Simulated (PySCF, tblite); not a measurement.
# C₃H₁₀BNO: geometry, infrared bands and NMR shifts

Aim: predict the infrared bands and NMR shifts of C₃H₁₀BNO (`C=N[BH2-][O+](C)C`).

Programs: tblite 0.8.0 and PySCF 2.14.0, with density-fitted response routines of our own. Each step states its level of theory. These are calculated values for one molecule in the gas phase, unless marked as measured. Atoms are numbered from 0 throughout.

**1. Starting geometry**

16 atoms, charge 0, multiplicity 1; geometry from: force field or distance geometry start.

Bonds of the start (Å): C0–N1 1.29, N1–B2 1.51, B2–O3 1.52, O3–C4 1.43, O3–C5 1.42, C0–H6 1.09, C0–H7 1.08, B2–H8 1.19, B2–H9 1.20, C4–H10 1.11, C4–H11 1.11, C4–H12 1.11, C5–H13 1.11, C5–H14 1.11, C5–H15 1.12.

**2. Relaxing the molecule with GFN2-xTB**

What the job is given:

```
{"job": {"kind": "relax", "xc": "GFN2-xTB", "basis": "xTB"}, "charge": 0, "multiplicity": 1}
C      2.507700    -0.735900    -0.453800
N      1.647500    -0.879200     0.492600
B      0.552600     0.123300     0.780400
O     -0.381100     0.231100    -0.419300
C     -1.192700    -0.946900    -0.477500
C     -1.233400     1.355500    -0.257100
H      2.462600     0.133000    -1.117700
H      3.275600    -1.475300    -0.604200
H      1.058700     1.181800     1.003400
H     -0.050100    -0.200700     1.769600
H     -1.839000    -1.087200     0.414300
H     -0.568900    -1.858000    -0.622500
H     -1.854600    -0.898300    -1.371000
H     -1.836100     1.313500     0.676100
H     -1.922100     1.455000    -1.120600
H     -0.634100     2.297300    -0.241400
```

The run is started by

```bash
$ OMP_NUM_THREADS=1 python probes_run.py task.json out
```

One launch serves the whole session: the jobs run in the order shown.

The log of the run:

```text
step      E/eV     max force
  0    -535.61606    3.099
  1    -535.76330    3.313
  2    -535.87881    0.846
  3    -535.91729    0.445
  4    -535.94367    0.298
  5    -535.95345    0.195
  6    -535.95814    0.172
  7    -535.96152    0.164
  8    -535.96496    0.188
  9    -535.96754    0.157
 10    -535.96926    0.091
 11    -535.97060    0.086
 12    -535.97219    0.130
 13    -535.97406    0.154
 14    -535.97595    0.112
 15    -535.97782    0.114
 16    -535.97986    0.111
 17    -535.98195    0.123
 18    -535.98375    0.105
 19    -535.98530    0.123
 20    -535.98717    0.138
 21    -535.99039    0.214
 22    -535.99618    0.320
 23    -536.00376    0.359
 24    -536.01215    0.328
 25    -536.02457    0.347
 26    -536.03605    0.376
 27    -536.03736    0.582
 28    -536.05487    0.343
 29    -536.06568    0.234
 30    -536.09774    0.482
 31    -536.11800    0.624
 32    -536.16062    0.783
 33    -536.18947    0.459
 34    -536.19353    1.000
 35    -536.22891    0.601
 36    -536.24206    0.309
 37    -536.26027    0.282
 38    -536.26634    0.246
 39    -536.27659    0.291
 40    -536.28789    0.381
 41    -536.30890    0.599
 42    -536.33948    0.607
 43    -536.38429    0.675
 44    -536.41644    0.717
 45    -536.43276    0.485
 46    -536.44722    0.285
 47    -536.45831    0.226
 48    -536.46758    0.212
 49    -536.47539    0.208
 50    -536.48006    0.147
 51    -536.48296    0.137
 52    -536.48538    0.105
 53    -536.48820    0.101
 54    -536.49050    0.142
 55    -536.49272    0.161
 56    -536.49532    0.146
 57    -536.49868    0.169
 58    -536.50218    0.165
 59    -536.50502    0.098
 60    -536.50686    0.096
 61    -536.50819    0.104
 62    -536.50953    0.100
 63    -536.51107    0.103
 64    -536.51262    0.107
 65    -536.51408    0.099
 66    -536.51561    0.139
 67    -536.51763    0.184
 68    -536.52024    0.213
 69    -536.52298    0.174
 70    -536.52509    0.114
 71    -536.52669    0.130
 72    -536.52838    0.152
 73    -536.53011    0.138
 74    -536.53129    0.089
 75    -536.53191    0.042
 76    -536.53229    0.054
 77    -536.53260    0.037
 78    -536.53282    0.034
 79    -536.53298    0.029
 80    -536.53310    0.027
 81    -536.53323    0.029
 82    -536.53338    0.028
 83    -536.53356    0.030
 84    -536.53377    0.038
 85    -536.53398    0.040
 86    -536.53423    0.038
 87    -536.53452    0.036
 88    -536.53478    0.036
 89    -536.53503    0.038
 90    -536.53541    0.043
 91    -536.53586    0.044
 92    -536.53630    0.061
 93    -536.53660    0.045
 94    -536.53700    0.048
 95    -536.53749    0.051
 96    -536.53809    0.055
 97    -536.53940    0.071
 98    -536.54167    0.117
 99    -536.54510    0.166
100    -536.54982    0.148
101    -536.50758    0.963
102    -536.55496    0.127
103    -536.55743    0.097
104    -536.56101    0.152
105    -536.56256    0.259
106    -536.56541    0.136
107    -536.56708    0.082
108    -536.56894    0.108
109    -536.57016    0.116
110    -536.57167    0.121
111    -536.57419    0.099
112    -536.57580    0.186
113    -536.57695    0.117
114    -536.57866    0.106
115    -536.58072    0.187
116    -536.58258    0.119
117    -536.58494    0.111
118    -536.58696    0.208
119    -536.58873    0.109
120    -536.59045    0.073
121    -536.59122    0.148
122    -536.59237    0.067
123    -536.59389    0.056
124    -536.59532    0.110
125    -536.59641    0.108
126    -536.59796    0.108
127    -536.59421    0.292
128    -536.59905    0.115
129    -536.59953    0.044
130    -536.60007    0.042
131    -536.60043    0.063
132    -536.60079    0.048
133    -536.60110    0.042
134    -536.60147    0.060
135    -536.60174    0.070
136    -536.60199    0.065
137    -536.60235    0.046
138    -536.60251    0.042
139    -536.60276    0.051
140    -536.60300    0.047
141    -536.60338    0.040
142    -536.60355    0.041
143    -536.60382    0.043
144    -536.60399    0.049
145    -536.60413    0.044
146    -536.60428    0.037
147    -536.60440    0.034
148    -536.60455    0.033
149    -536.60472    0.032
150    -536.60495    0.038
151    -536.60512    0.039
152    -536.60533    0.044
153    -536.60554    0.047
154    -536.60581    0.042
155    -536.60607    0.064
156    -536.60644    0.040
157    -536.60675    0.034
158    -536.60690    0.023
159    -536.60699    0.025
160    -536.60709    0.018
161    -536.60714    0.011
162    -536.60717    0.011
163    -536.60720    0.014
164    -536.60724    0.017
165    -536.60730    0.020
166    -536.60740    0.022
167    -536.60757    0.031
168    -536.60782    0.042
169    -536.60821    0.048
170    -536.60878    0.046
171    -536.60934    0.069
172    -536.60980    0.059
173    -536.61018    0.032
174    -536.61036    0.020
175    -536.61045    0.014
176    -536.61049    0.011
177    -536.61052    0.012
178    -536.61054    0.009
```

Relaxation path: (not every step is listed)

| step | energy from step 0 (eV) | largest force (eV/Å) |
| --- | --- | --- |
| 0 | 0.0000 | 3.0992 |
| 1 | -0.1472 | 3.3134 |
| 2 | -0.2628 | 0.8465 |
| 3 | -0.3012 | 0.4455 |
| 4 | -0.3276 | 0.2983 |
| 5 | -0.3374 | 0.1953 |
| 6 | -0.3421 | 0.1721 |
| 7 | -0.3455 | 0.1640 |
| 8 | -0.3489 | 0.1880 |
| 24 | -0.3961 | 0.3280 |
| 40 | -0.6718 | 0.3808 |
| 56 | -0.8793 | 0.1461 |
| 72 | -0.9123 | 0.1519 |
| 88 | -0.9187 | 0.0355 |
| 104 | -0.9450 | 0.1515 |
| 120 | -0.9744 | 0.0729 |
| 136 | -0.9859 | 0.0647 |
| 152 | -0.9893 | 0.0438 |
| 168 | -0.9918 | 0.0423 |
| 173 | -0.9941 | 0.0324 |
| 174 | -0.9943 | 0.0202 |
| 175 | -0.9944 | 0.0145 |
| 176 | -0.9944 | 0.0114 |
| 177 | -0.9945 | 0.0124 |
| 178 | -0.9945 | 0.0091 |

Distances of close pairs at the start and the end, largest changes first:

| bond | before (Å) | after (Å) | change (Å) |
| --- | --- | --- | --- |
| B2–O3 | 1.524 | 4.136 | +2.612 |
| N1–B2 | 1.512 | 1.334 | -0.178 |
| C0–N1 | 1.287 | 1.239 | -0.048 |
| B2–H9 | 1.203 | 1.172 | -0.031 |
| C5–H15 | 1.116 | 1.088 | -0.028 |
| O3–C4 | 1.432 | 1.406 | -0.026 |
| C4–H11 | 1.114 | 1.088 | -0.025 |
| B2–H8 | 1.194 | 1.172 | -0.023 |

The end geometry stands in the next job.

**3. Harmonic vibrations with GFN2-xTB**

What the job is given:

```
{"job": {"kind": "ir", "xc": "GFN2-xTB", "basis": "xTB"}, "charge": 0, "multiplicity": 1}
C      2.143176    -0.552892    -0.334481
N      1.729440    -0.280607     0.801063
B      1.244194     0.035126     2.002865
O     -0.907918     0.196989    -1.524910
C     -1.431677    -0.957526    -0.918030
C     -1.163284     1.362697    -0.781773
H      1.522816    -0.407867    -1.215750
H      3.144946    -0.949507    -0.492878
H      1.404128     1.124944     2.402557
H      0.675096    -0.786366     2.615595
H     -0.988170    -1.118064     0.071979
H     -1.185351    -1.793674    -1.569945
H     -2.521620    -0.888410    -0.812160
H     -0.706714     1.303688     0.213609
H     -2.241806     1.530594    -0.669889
H     -0.724855     2.189818    -1.336398
```

The log of the run:

```text
mode    cm-1     km/mol
  1      28.8      3.49
  2      46.1      0.51
  3      58.7      0.05
  4      76.0     10.81
  5      83.7      4.58
  6     107.1      0.44
  7     216.1      0.33
  8     221.5      9.68
  9     253.8      9.25
 10     266.2      3.43
 11     414.9      3.20
 12     744.3      0.15
 13     808.6     80.89
 14     832.6      9.04
 15     956.4     30.33
 16     969.0     22.54
 17    1038.4     13.24
 18    1080.4     10.39
 19    1121.4      1.01
 20    1123.6     14.94
 21    1128.0     51.17
 22    1156.8      8.21
 23    1229.4      7.39
 24    1238.9     16.14
 25    1406.3      1.19
 26    1411.6      0.20
 27    1455.1      1.40
 28    1468.0      0.08
 29    1473.4     10.26
 30    1485.9      4.90
 31    1493.7      1.40
 32    1961.5      0.69
 33    2589.9    123.16
 34    2613.3    121.71
 35    2900.5    115.03
 36    2901.0      2.36
 37    2921.2     19.50
 38    2926.7     57.07
 39    2947.3     59.57
 40    2977.7     11.30
 41    3025.7     21.18
 42    3030.2     21.00
```

Which atoms move in the most intense modes:

| cm⁻¹ | km/mol | atoms |
| --- | --- | --- |
| 809 | 80.9 | H9 38 %, H8 37 %, B2 23 % |
| 956 | 30.3 | C5 28 %, C4 28 %, O3 20 %, H15 12 % |
| 1128 | 51.2 | O3 40 %, C4 17 %, C5 17 % |
| 2590 | 123.2 | H9 57 %, H8 38 % |
| 2613 | 121.7 | H8 54 %, H9 35 %, B2 11 % |
| 2900 | 115.0 | H12 34 %, H14 31 %, H10 13 %, H13 13 % |
| 2927 | 57.1 | H10 43 %, H13 25 %, H12 17 %, H14 11 % |
| 2947 | 59.6 | H7 89 % |


**4. Nuclear shieldings: PBE0/pcSseg-1**

Settings changed since step 3:

```diff
@@ -1,2 +1,2 @@
-{"job": {"kind": "ir", "xc": "GFN2-xTB", "basis": "xTB"}, "charge": 0, "multiplicity": 1}
+{"job": {"kind": "nmr", "xc": "PBE0", "basis": "pcSseg-1"}, "charge": 0, "multiplicity": 1}
 C      2.143176    -0.552892    -0.334481
```

Level: GIAO PBE0/pcSseg-1 NMR shielding, non-relativistic, gas phase.

The log of the run:

```text
coarse grid: 12696 points
cycle   1  E = -274.6487029006  dE =  4.410e-01  |g| = 5.641e-01  |ddm| = 3.161e+00
cycle   2  E = -274.5700285816  dE =  7.867e-02  |g| = 8.624e-01  |ddm| = 1.120e+00
cycle   3  E = -274.7163180322  dE = -1.463e-01  |g| = 8.912e-02  |ddm| = 6.966e-01
cycle   4  E = -274.7175881498  dE = -1.270e-03  |g| = 4.703e-02  |ddm| = 7.142e-02
cycle   5  E = -274.7179985127  dE = -4.104e-04  |g| = 1.396e-02  |ddm| = 3.402e-02
cycle   6  E = -274.7180390514  dE = -4.054e-05  |g| = 3.237e-03  |ddm| = 1.086e-02
cycle   7  E = -274.7180412568  dE = -2.205e-06  |g| = 6.796e-04  |ddm| = 2.338e-03
final grid: 120752 points
cycle   8  E = -274.7628704187  dE = -3.432e-05  |g| = 1.131e-02  |ddm| = 2.309e-02
cycle   9  E = -274.7628511046  dE =  1.931e-05  |g| = 1.557e-02  |ddm| = 1.505e-02
cycle  10  E = -274.7628952150  dE = -4.411e-05  |g| = 1.802e-03  |ddm| = 9.077e-03
cycle  11  E = -274.7628958998  dE = -6.849e-07  |g| = 3.273e-04  |ddm| = 1.382e-03
cycle  12  E = -274.7628959196  dE = -1.971e-08  |g| = 1.542e-04  |ddm| = 2.938e-04
cycle  13  E = -274.7628959245  dE = -4.918e-09  |g| = 3.350e-05  |ddm| = 1.132e-04
cycle  14  E = -274.7628959247  dE = -2.596e-10  |g| = 5.781e-06  |ddm| = 2.938e-05
converged SCF energy = -274.7628959247

GIAO shielding tensors (ppm)
atom      isotropic    diamagn.    paramagn.     s11        s22        s33       span
  0 C       47.114     256.632    -209.518    -32.559     32.972    140.928    173.487
  1 N     -151.360     325.705    -477.065   -318.997   -182.089     47.007    366.005
  2 B       85.125     200.347    -115.222     53.480     68.298    133.597     80.117
  3 O      327.637     396.023     -68.386    298.418    324.579    359.914     61.496
  4 C      124.637     248.353    -123.716     94.603     96.445    182.863     88.261
  5 C      123.316     247.995    -124.680     91.962     96.326    181.659     89.697
  6 H       23.958      33.739      -9.781     20.813     24.007     27.054      6.241
  7 H       24.279      26.876      -2.597     22.546     24.212     26.079      3.534
  8 H       26.790      30.855      -4.065     25.476     26.777     28.117      2.641
  9 H       26.748      31.509      -4.761     25.264     26.717     28.264      3.000
 10 H       28.289      33.881      -5.592     24.185     28.017     32.665      8.480
 11 H       27.954      30.671      -2.717     24.820     25.540     33.502      8.682
 12 H       28.492      30.276      -1.784     24.812     26.546     34.118      9.305
 13 H       28.262      33.800      -5.538     23.622     28.070     33.093      9.471
 14 H       28.530      30.301      -1.771     24.720     26.659     34.212      9.492
 15 H       27.869      30.585      -2.716     24.707     25.453     33.448      8.742
```

Wall time 24 s (1 thread of Arm Neoverse V1, shared host); peak memory 0.71 GiB.

Shifts follow as δ = σ(reference) − σ, with reference shieldings (ppm) from runs at the same level and on the same kind of geometry: ¹H TMS 31.72, ¹³C TMS 186.9, ¹⁵N NH3 267.7, ¹⁷O H2O 336.1, ¹¹B BF3·OEt2 100.1. The references are single molecules in the gas phase, so shifts against H2O, NH3, PH3, H3PO4 or CFCl3 are not on the usual liquid scales and can be off by tens of ppm. Each atom is listed at this fixed geometry, with no averaging over motion; a spectrum would average atoms that exchange fast.

| atoms | σ (ppm) | δ (ppm) |
| --- | --- | --- |
| C0 | 47.1 | 139.8 |
| C5 | 123.3 | 63.6 |
| C4 | 124.6 | 62.3 |
| H6 | 23.96 | 7.76 |
| H7 | 24.28 | 7.44 |
| H9 | 26.75 | 4.97 |
| H8 | 26.79 | 4.93 |
| H15 | 27.87 | 3.85 |
| H11 | 27.95 | 3.76 |
| H13 | 28.26 | 3.46 |
| H10 | 28.29 | 3.43 |
| H12 | 28.49 | 3.22 |
| H14 | 28.53 | 3.19 |
| N1 | -151.4 | 419.1 |
| B2 | 85.1 | 14.9 |
| O3 | 327.6 | 8.4 |

Charges from the same density, by scheme (e):

| atoms | Mulliken | IAO | Hirshfeld | ESP fit |
| --- | --- | --- | --- | --- |
| C0 | 0.05 | -0.11 | 0.03 | -0.04 |
| N1 | -0.38 | -0.16 | -0.11 | -0.13 |
| B2 | 0.10 | -0.08 | 0.07 | 0.05 |
| O3 | -0.52 | -0.39 | -0.14 | -0.31 |
| C4 | -0.05 | -0.20 | -0.04 | -0.15 |
| C5 | -0.05 | -0.20 | -0.04 | -0.11 |

Mayer bond orders: C0–N1 1.84, N1–B2 1.46, B2–O3 0.00, O3–C4 0.93, O3–C5 0.93.

The fields below are evaluated on a grid from the run's orbitals.

Frontier orbitals at PBE0/pcSseg-1, with the share of their density that lies nearest to each atom:

| orbital | energy (eV) | lies on |
| --- | --- | --- |
| HOMO | -7.32 | O3 52 %; N1 10 %; 4 H atoms about 6 % each |
| LUMO | -0.72 | C0 34 %; N1 32 %; H6, H7 about 10 % each |

ELF in a plane through or near 5 of the atoms.

Ten even steps from ' ' (0.00) to '@' (1.00):
```
                                                        
                                                        
                                                        
          ..++####==..                                  
        ::##@@@@@@@@++      ....      ..::::            
        ++@@@@@@@@@@**    ::@@@@##..::%%@@@@##::        
        ::++@@@@@@**::    **@@@@@@++**@@@@@@@@**        
          ..::--::....    **@@@@@@--==@@@@@@@@**        
          ..::--==++++--    ++##**..::****++::..        
        ::--******####==      ..==%%%%==..              
        ..::++######**::    ..==%%====%%++::            
            ..==%%##++--..  ..**%%::==%%##==            
          ::**##----==@@@@++  ::**####**==::            
        ++%%@@@@%%++##@@@@##    ........                
        ##@@@@@@%%====##%%++                            
        ..**%%%%==..                                    
            ....                                        
                                                        
                                                        
                                                        
```
The map spans 10.4 Å across and 9.2 Å up, centred on the molecule. Atoms in the plane (x, y in Å): C0 (-1.8, -1.1), O3 (1.5, -0.5), C5 (1.5, 0.9), H13 (0.6, 1.3), H14 (2.4, 1.4).

On the surface of density 0.002 e/bohr³ the electrostatic potential runs from -1.30 V near O3 to 0.99 V near H7.

**5. Summary of results**

| quantity | value |
| --- | --- |
| strongest single infrared mode (GFN2-xTB) | 2590 cm⁻¹, 123 km/mol |
| zero-point energy (GFN2-xTB) | 80.3 kcal/mol |
| ¹³C shifts against TMS (PBE0/pcSseg-1) | 139.8, 63.6, 62.3 ppm |
| ¹H shifts against TMS (PBE0/pcSseg-1) | 7.76, 7.44, 4.97, 4.93, 3.85, 3.76, 3.46, 3.43, 3.22, 3.19 ppm |
| ¹⁵N shifts against NH3 (PBE0/pcSseg-1) | 419.1 ppm |
| ¹¹B shifts against BF3·OEt2 (PBE0/pcSseg-1) | 14.9 ppm |
| ¹⁷O shifts against H2O (PBE0/pcSseg-1) | 8.4 ppm |
| surface potential, least and greatest | -1.30 V and 0.99 V |

What this shows: Over 178 steps the energy fell by 0.994 eV; of the close pairs, B2–O3 changed most, 1.524 to 4.136 Å. All 42 modes are real, so the xTB geometry is a minimum. The strongest single mode, at 2590 cm⁻¹, moves mainly H9 and H8. GFN2-xTB is a fitted tight-binding method: band positions and strengths are rough. Its intensities can rank the bands wrongly. The structure rearranged or came apart on optimisation; the results belong to the end geometry, not to the formula as drawn. Shifts at one fixed geometry are not the observed spectrum, which averages over the motion. At PBE0/pcSseg-1: The widest tensor belongs to N1: span 366 ppm, with a paramagnetic part of -477 ppm. At PBE0/pcSseg-1, counted by nearest atom on the grid, the HOMO lies on O3 52 %; N1 10 %, the LUMO on C0 34 %; N1 32 %.
